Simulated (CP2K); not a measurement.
**GFN2-xTB run of C4H7FSi (SMILES C=C1C[SiH]1CF)**

What is the energy change on altering one bond length of C4H7FSi at GFN2-xTB? 

The calculation is run with CP2K 2026.2.

1 further run of the same task is left out (set aside as unsound or not needed).

### Step 1. The structure to begin with

C4H7FSi: 13 atoms, total charge 0, spin state singlet. SMILES: `C=C1C[SiH]1CF`. Geometry: a rough force-field guess. This is one conformer, not always the lowest.

Bond lengths: C1–C2 1.295 Å, C2–C3 1.391 Å, C2–Si4 1.765 Å, Si4–C5 1.836 Å, C5–F6 1.391 Å, C1–H7 1.123 Å, C1–H8 1.045 Å, C3–H9 1.054 Å, C3–H10 1.131 Å, Si4–H11 1.449 Å, C5–H12 1.090 Å, C5–H13 1.132 Å. Some angles: C1–C2–C3 126.6°, C1–C2–Si4 138.7°, C3–C2–Si4 94.6°, C2–Si4–C5 117.0°, Si4–C5–F6 107.9°, C2–C1–H7 120.0°, C2–C1–H8 122.8°, C2–C3–H9 118.9°, C2–C3–H10 116.0°, C2–Si4–H11 115.4°. A long bond or contact: C3–Si4 2.334 Å.

### Step 2. Energy and forces at GFN2-xTB

The input, gas.inp:

```
&global
 project gas
 run_type ENERGY_FORCE
 print_level MEDIUM
&end global
&force_eval
 method QUICKSTEP
 &dft
  &qs
   method XTB
   eps_default 1.0E-10
   &xtb
    gfn_type TBLITE
    &tblite
     method GFN2
    &end tblite
    check_atomic_charges F
   &end xtb
  &end qs
  &poisson
   periodic NONE
   poisson_solver ANALYTIC
  &end poisson
  &scf
   scf_guess ATOMIC
   eps_scf 1.0E-07
   max_scf 150
   added_mos 4
   &diagonalization
    algorithm STANDARD
   &end diagonalization
   &mixing
    method DIRECT_P_MIXING
    alpha 0.4
   &end mixing
   &smear ON
    method FERMI_DIRAC
    electronic_temperature [K] 300
   &end smear
  &end scf
  &print
   &moments
    periodic F
    reference COM
    max_moment 1
   &end moments
   &mo ON
    energies T
    occupation_numbers T
    ndigits 6
    &each
     qs_scf 0
    &end each
    add_last NUMERIC
   &end mo
   &hirshfeld OFF
   &end hirshfeld
  &end print
 &end dft
 &subsys
  &cell
   abc 20.4 21.1 19.2
   periodic NONE
  &end cell
  &coord
   UNIT bohr
   C     -3.5832987    -2.2646478     0.8348810
   C     -1.2818012    -1.4894821     0.5304461
   C      0.6442076    -2.7546538    -0.7341586
   Si     0.6375936     1.0833800     1.4378926
   C      1.5607248     3.3132568    -1.0537113
   F      1.9609688     5.6563282     0.0663294
   H     -4.9947351    -1.0316015     1.8320895
   H     -4.2704031    -3.9242053     0.0154958
   H      1.3494534    -1.9851573    -2.4296209
   H      2.1731850    -3.6031408     0.4956752
   H      2.4381246     0.5584141     3.4324985
   H      3.3629566     2.7463390    -1.8730965
   H      0.0415740     3.6295970    -2.5271307
  &end coord
  &topology
   &center_coordinates
   &end center_coordinates
  &end topology
 &end subsys
 &print
  &forces ON
  &end forces
 &end print
&end force_eval
```

The run is started by

```bash
OMP_NUM_THREADS=1 cp2k.psmp gas.inp > gas.out
```

Log:

```text
CP2K| version string:                                       CP2K version 2026.2
[...]
 GLOBAL| Method name                                                        CP2K
[...]
 GLOBAL| Run type                                                   ENERGY_FORCE
[...]
                             - Atoms:                                         13
[...]
                             - Spherical basis functions:                     36
[...]
 Number of electrons:                                                         34
[...]
  *** SCF run converged in    29 steps ***
[...]
  Fermi energy:                                                -0.28812669290150
[...]
 TB_DIPOLE| Moment [Debye]         -0.72348917      -0.93691813       0.60995370
 TB_DIPOLE| Derivative [a.u.]       0.00000000       0.00000000       0.00000000
[...]
 ENERGY| Total FORCE_EVAL ( QS ) energy [hartree]            -18.417513683593818
 FORCES| Atomic forces [hartree/bohr]
 FORCES|   Atom     x               y               z               |f|
 FORCES|      1 -4.84720570E-02  3.34141031E-02  2.53006717E-02   6.40793772E-02
 FORCES|      2 -4.33717865E-02 -3.18379623E-02 -6.68992340E-03   5.42173660E-02
 FORCES|      3  6.35451064E-02 -1.08596017E-02  2.09511573E-02   6.77854150E-02
 FORCES|      4  1.83955600E-02  1.44019167E-02  4.00651015E-02   4.63791353E-02
 FORCES|      5 -4.35320648E-03  2.55738453E-02 -2.37231762E-02   3.51533933E-02
 FORCES|      6  1.41276985E-03  1.68898508E-04 -4.84121266E-03   5.04596724E-03
 FORCES|      7  1.34306935E-02 -1.67356518E-02 -9.03689946E-03   2.32837093E-02
 FORCES|      8 -7.62270899E-03 -2.04209998E-02 -7.27623493E-03   2.29796980E-02
 FORCES|      9  3.77329032E-03 -2.37705587E-04 -1.93185709E-02   1.96850554E-02
 FORCES|     10 -2.02061913E-02  2.28823197E-03 -1.82833684E-02   2.73460735E-02
 FORCES|     11  4.56703790E-03  2.24212507E-03  7.05673365E-04   5.13643212E-03
 FORCES|     12  7.26112187E-04  6.08365991E-03 -8.41850298E-03   1.04119810E-02
 FORCES|     13  1.81753801E-02 -4.08085938E-03  1.05652850E-02   2.14154875E-02
[...]
```

Wall time 1.1 s (1 thread of Intel Xeon Platinum 8259CL at 2.50GHz (Skylake/Cascade Lake), shared host); peak memory 0.19 GiB.

### Step 3. The distorted shape

The input, job.inp:

```
&GLOBAL
    PROJECT job
    RUN_TYPE ENERGY_FORCE
    PRINT_LEVEL MEDIUM
&END GLOBAL

&FORCE_EVAL
    METHOD Quickstep
    &DFT
        # Quickstep
        &QS
            METHOD XTB
            EPS_DEFAULT 1.0E-10
            &XTB
                GFN_TYPE TBLITE
                &TBLITE
                    METHOD GFN2
                &END TBLITE
                CHECK_ATOMIC_CHARGES F
            &END XTB
        &END QS
        &POISSON
            PERIODIC NONE
            POISSON_SOLVER ANALYTIC
        &END POISSON
        # self-consistent field
        &SCF
            SCF_GUESS ATOMIC
            EPS_SCF 1.0E-07
            MAX_SCF 150
            ADDED_MOS 4
            &DIAGONALIZATION
                ALGORITHM STANDARD
            &END DIAGONALIZATION
            &MIXING
                METHOD DIRECT_P_MIXING
                ALPHA 0.4
            &END MIXING
            &SMEAR ON
                METHOD FERMI_DIRAC
                ELECTRONIC_TEMPERATURE [K] 300
            &END SMEAR
        &END SCF
        # extra output
        &PRINT
            &MOMENTS
                PERIODIC F
                REFERENCE COM
                MAX_MOMENT 1
            &END MOMENTS
            &MO ON
                ENERGIES T
                OCCUPATION_NUMBERS T
                NDIGITS 6
                &EACH
                    QS_SCF 0
                &END EACH
                ADD_LAST NUMERIC
            &END MO
            &HIRSHFELD OFF
            &END HIRSHFELD
        &END PRINT
    &END DFT
    # structure
    &SUBSYS
        # vacuum box
        &CELL
            ABC 20.4 21.1 19.5
            PERIODIC NONE
        &END CELL
        &COORD
            UNIT bohr
            C     -4.2134751    -2.0809116     0.1367803
            C     -1.9119776    -1.3057460    -0.1676546
            C      0.0140312    -2.5709176    -1.4322593
            Si     0.0074172     1.2671162     0.7397919
            C      0.9305484     3.4969930    -1.7518120
            F      1.3307924     5.8400644    -0.6317713
            H     -5.6249115    -0.8478653     1.1339887
            H     -4.9005795    -3.7404691    -0.6826050
            H      0.7192770    -1.8014211    -3.1277216
            H      1.5430086    -3.4194046    -0.2024256
            H      2.4381246     0.5584141     3.4324985
            H      2.7327802     2.9300752    -2.5711973
            H     -0.5886024     3.8133331    -3.2252315
        &END COORD
        &TOPOLOGY
            &CENTER_COORDINATES
            &END CENTER_COORDINATES
        &END TOPOLOGY
    &END SUBSYS
    # extra output
    &PRINT
        &FORCES ON
        &END FORCES
    &END PRINT
&END FORCE_EVAL
```

The run is started by

```bash
OMP_NUM_THREADS=1 cp2k.psmp job.inp > job.out
```

Log:

```text
CP2K| version string:                                       CP2K version 2026.2
[...]
 GLOBAL| Method name                                                        CP2K
[...]
 GLOBAL| Run type                                                   ENERGY_FORCE
[...]
                             - Atoms:                                         13
[...]
                             - Spherical basis functions:                     36
[...]
 Number of electrons:                                                         34
[...]
  *** SCF run converged in    28 steps ***
[...]
  Fermi energy:                                                -0.29713056186565
[...]
 TB_DIPOLE| Moment [Debye]         -1.35841847      -0.81854140      -0.10848479
 TB_DIPOLE| Derivative [a.u.]       0.00000000       0.00000000       0.00000000
[...]
 ENERGY| Total FORCE_EVAL ( QS ) energy [hartree]            -18.382144767617458
 FORCES| Atomic forces [hartree/bohr]
 FORCES|   Atom     x               y               z               |f|
 FORCES|      1 -4.84809846E-02  3.47362783E-02  2.65636776E-02   6.52889261E-02
 FORCES|      2 -3.75256755E-02 -3.44431712E-02 -4.70295288E-03   5.11529679E-02
 FORCES|      3  6.22091845E-02 -1.14151253E-02  2.01926525E-02   6.63930036E-02
 FORCES|      4  4.69172569E-02  8.90517237E-03  7.70703758E-02   9.06662778E-02
 FORCES|      5 -9.15747555E-05  2.47808404E-02 -2.11037571E-02   3.25494547E-02
 FORCES|      6  7.22002742E-04 -1.15341326E-03 -5.55019493E-03   5.71457031E-03
 FORCES|      7  1.33218013E-02 -1.68304042E-02 -8.69134099E-03   2.31575539E-02
 FORCES|      8 -7.37164748E-03 -1.99066807E-02 -8.03273105E-03   2.26967375E-02
 FORCES|      9  4.00053387E-03 -2.58357167E-04 -1.97736795E-02   2.01759615E-02
 FORCES|     10 -2.02939340E-02  3.52063217E-03 -1.80507068E-02   2.73873442E-02
 FORCES|     11 -3.16609984E-02  1.02527793E-02 -4.01777977E-02   5.21708130E-02
 FORCES|     12  1.27675679E-03  6.09213016E-03 -8.36864976E-03   1.04296911E-02
 FORCES|     13  1.69772787E-02 -4.28068093E-03  1.06251048E-02   2.04803582E-02
[...]
```

Run time: 1.1 s. Hardware: 1 thread of Intel Xeon Platinum 8259CL at 2.50GHz (Skylake/Cascade Lake), shared host; peak memory 0.19 GiB.

### Step 4. Results

Level: GFN2-xTB.

| quantity | value |
| --- | --- |
| first shape: total energy | -18.41751 Eh |
| first shape: dipole moment (from atomic charges alone) | 1.33 D |
| first shape: HOMO energy | -8.77 eV |
| first shape: LUMO energy | -6.97 eV |
| first shape: HOMO–LUMO gap | 1.81 eV |
| first shape: largest force on an atom | 3.486 eV/Å |
| distorted shape: total energy | -18.38214 Eh |
| distorted shape: dipole moment (from atomic charges alone) | 1.59 D |
| distorted shape: HOMO energy | -8.84 eV |
| distorted shape: LUMO energy | -7.33 eV |
| distorted shape: HOMO–LUMO gap | 1.51 eV |
| distorted shape: largest force on an atom | 4.662 eV/Å |
| energy change with the Si4–H11 bond stretched from 1.449 to 1.956 Å | 0.962 eV |

What this shows: With the Si4–H11 bond stretched from 1.449 to 1.956 Å the energy rises by 0.96 eV (22.2 kcal/mol). The first shape isn't relaxed at this level, so the change isn't measured from a minimum. The largest force (first shape) is 3.49 eV/Å: the shape isn't a stationary point for this species at this level. The dipole (first shape) comes from point charges on the atoms alone, without atomic dipoles, so it is partial. The dipole (distorted shape) comes from point charges on the atoms alone, without atomic dipoles, so it is partial.
